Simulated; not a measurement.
# Yb2Ti: a trial structure relaxed, part 3 of 3

The task: take a trial cell of Yb2Ti to zero force and stress.

DFT PBE, scalar-relativistic, plane waves, PAW. The steps go on from the part before.

## (5) Relaxation on the finer mesh

The end of the coarse run is made exact in the group found at a tolerance of 0.06 Å and reduced to its primitive cell.

input.yaml

```yaml
crystal:
  lattice:
    - [5.2940029044, 0.0, 0.0]
    - [0.0, 5.2940029044, 0.0]
    - [0.0, 0.0, 3.2995619126]
  atoms:
    - { symbol: Yb, position: [0.0, 0.5, 0.5] }
    - { symbol: Yb, position: [0.5, 0.0, 0.5] }
    - { symbol: Ti, position: [0.0, 0.0, 0.0], spin: 0.5 }
basis:
  ecutwfc: 420
kpoints:
  mp_grid: { grid: [10, 10, 14] }
hamiltonian:
  xc: pbe
scf:
  occupations: { method: gaussian, width: 0.1 }
output:
  forces: true
  stress: true
  eigenvalues: true
  populations: true
magnetization:
  spin_polarized: true
relax:
  adjacent_minimum: "off"
  f_tol: 0.01
  max_steps: 80
  cell: { stress_tol: 0.05 }
```

On the command line:

```bash
$ dft run input.yaml --threads 1 --pin off --max-ram 2560MiB --backend cpu --events-out ev --progress --plain --runs-dir out
```

Standard output, cut to the lines that bear on the results:

```text
Warning: RAYON_NUM_THREADS=1 ignored (pool sized by the plan → 1); use --threads N
Yb: projections on atomic orbitals take those of the free atom [Kr 4d10] 4f14 5s2 5p6 5d0 6s2, of charge +0.00 (hamiltonian.pseudopotentials.projection_atoms); the dataset's partial waves leave at most 1.5e-4 of an orbital's norm unspanned inside its sphere
[...]
Pseudopotentials: kind: paw
Pseudopotential: Yb, paw, valence charge 24, recommended cutoff 420 eV (normal), Yb.paw
[...]
    - [1.1273353387370741e-34, 5.286776556210859, 0.0]
    - [0.0, 0.0, 3.31178434921498]
  atoms:
    - { symbol: Yb, position: [1.0610677350518155e-35, 0.5000000000000001, 0.5] }
    - { symbol: Yb, position: [0.5000000000000001, -1.5158110500740197e-36, 0.5] }
    - { symbol: Ti, position: [-5.760081990281282e-35, 3.031622100148043e-36, 0.0] }
--- Löwdin populations: 3 sites ---
  site symbol       q [e]    m [muB]
     0     Yb     24.2515     0.0028
     1     Yb     24.2515     0.0028
     2     Ti     11.3840     0.2898
  spilling = 0.001884 (of n_electrons = 60.000000)
```

It took 5.4 min on 1 thread of Intel Xeon Platinum 8259CL at 2.50GHz (Skylake/Cascade Lake), shared host; peak memory 1 GiB.

The steps of the relaxation:

```
step  E - E(step 1) (eV/cell)  largest force component (eV/Å)  pressure (GPa)  volume (Å³)
   1                   0.0000                          0.0000            0.05        92.48
   2                  -0.0004                          0.0000            0.02        92.56
   3                  -0.0004                          0.0000            0.02        92.56
```

Step 1 is the start. Step 3 repeats the geometry before it on a plane-wave basis chosen anew for that cell, so its energy need not be comparable with the rows above.

|  | before | after | change |
| --- | --- | --- | --- |
| a (Å) | 5.294 | 5.287 | -0.1 % |
| b (Å) | 5.294 | 5.287 | -0.1 % |
| c (Å) | 3.300 | 3.312 | +0.4 % |
| volume (Å³/atom) | 30.83 | 30.85 | +0.1 % |
| shortest distance (Å) | 3.119 | 3.119 | 0.0 % |
| space group (0.01 Å) | P4/mmm | P4/mmm | same |

The run keeps the 16 symmetry operations of the start, so it could not have lowered the symmetry.

By site:

```tsv
atom	moment in the atom's sphere (μB)	Löwdin electrons
Yb1	-0.01	24.25
Yb2	-0.01	24.25
Ti3	0.25	11.38
```

## (6) Variant: ecutwfc 51.4 Ry, mp_grid.grid [5, 5, 7], hubbard.sites [{species: Yb, l: f, u_eff: 1.0}], hubbard.double_counting fll

input.yaml

```yaml
crystal:
  lattice:
    - [5.2867765562, 0.0, 0.0]
    - [0.0, 5.2867765562, 0.0]
    - [0.0, 0.0, 3.3117843492]
  atoms:
    - { symbol: Yb, position: [0.0, 0.5, 0.5] }
    - { symbol: Yb, position: [0.5, 0.0, 0.5] }
    - { symbol: Ti, position: [0.0, 0.0, 0.0], spin: 0.5 }
basis:
  ecutwfc: "51.4 Ry"
kpoints:
  mp_grid: { grid: [5, 5, 7] }
hamiltonian:
  xc: pbe
  hubbard: { sites: [{ species: Yb, l: f, u_eff: 1.0 }], double_counting: fll }
scf:
  occupations: { method: gaussian, width: 0.1 }
output:
  forces: true
  eigenvalues: true
  stress: true
magnetization:
  spin_polarized: true
```

On the command line:

```bash
$ dft run input.yaml --threads 1 --pin off --max-ram 2560MiB --backend cpu --events-out ev --progress --plain --runs-dir out
```

Standard output, cut to the lines that bear on the results:

```text
Warning: RAYON_NUM_THREADS=1 ignored (pool sized by the plan → 1); use --threads N
Yb: projections on atomic orbitals take those of the free atom [Kr 4d10] 4f14 5s2 5p6 5d0 6s2, of charge +0.00 (hamiltonian.pseudopotentials.projection_atoms); the dataset's partial waves leave at most 1.5e-4 of an orbital's norm unspanned inside its sphere
[...]
--- Forces (eV/Å), atoms counted from 1 ---
  atom   1  Yb     0.00000000     0.00000000     0.00000000
  atom   2  Yb     0.00000000     0.00000000     0.00000000
  atom   3  Ti    -0.00000000    -0.00000000     0.00000000
[...]
--- Stress (GPa, compression-positive) ---
        0.708289       0.000000       0.000000
        0.000000       0.708289       0.000000
        0.000000       0.000000       0.621190
  P = ⅓ Tr σ = 0.6793 GPa (6.793 kbar)
--- Band table (eV; the first three rows and the last of 48) ---
[...]
Occupation matrices written to <dir>
```

Wall time 47 s (1 thread of Intel Xeon Platinum 8259CL at 2.50GHz (Skylake/Cascade Lake), shared host); peak memory 0.76 GiB.

```tsv
run	ending	energy change	pressure (GPa)	gap (eV)	abs. moment (μB)	force (eV/Å)	cycles	time
step 5	converged	0	0.0	0.00	0.41	0.00	-	5.4 min
variant	converged	+85.2 meV/atom (Hubbard term changed: no physical gain or loss)	0.7	0.00	0.68	0.00	20	47 s
```

Changing the cutoff, k-point mesh, Hubbard U and double counting of the Hubbard term moves the energy by +85.2 meV/atom, and the pressure goes from 0.0 to 0.7 GPa and the absolute moment goes from 0.41 to 0.68 μB. The U term adds an energy of its own, so the shift says nothing about which run is better.

## (7) Outcome

What follows sums up all 3 parts. Changes of volume or cell count from the first structure of part 1.

```
                              quantity                                                                      value
symmetry at the end (tolerance 0.05 Å)                                               space group P4/mmm (No. 123)
                     conventional cell  a = 5.287 Å, b = 5.287 Å, c = 3.312 Å, α = 90.00°, β = 90.00°, γ = 90.00°
                                volume                                                              30.85 Å³/atom
              energy over the elements                                                              +0.55 eV/atom
                       gap on the mesh                                                               none (metal)
                          total moment                                                               0.30 μB/cell
```

In words: The space group P4/mmm (No. 123) is kept, and the volume per atom grows by 64.7 % from the first guess. The formation energy is positive, so the separate elements lie lower. No finished test with a distortion of lower symmetry is shown, so the end may be a saddle point. Spin-orbit coupling is left out for Yb. Where the f shell of Ce or Yb is open, it has no Hubbard U here, which places its levels poorly. Other magnetic orders were not searched.
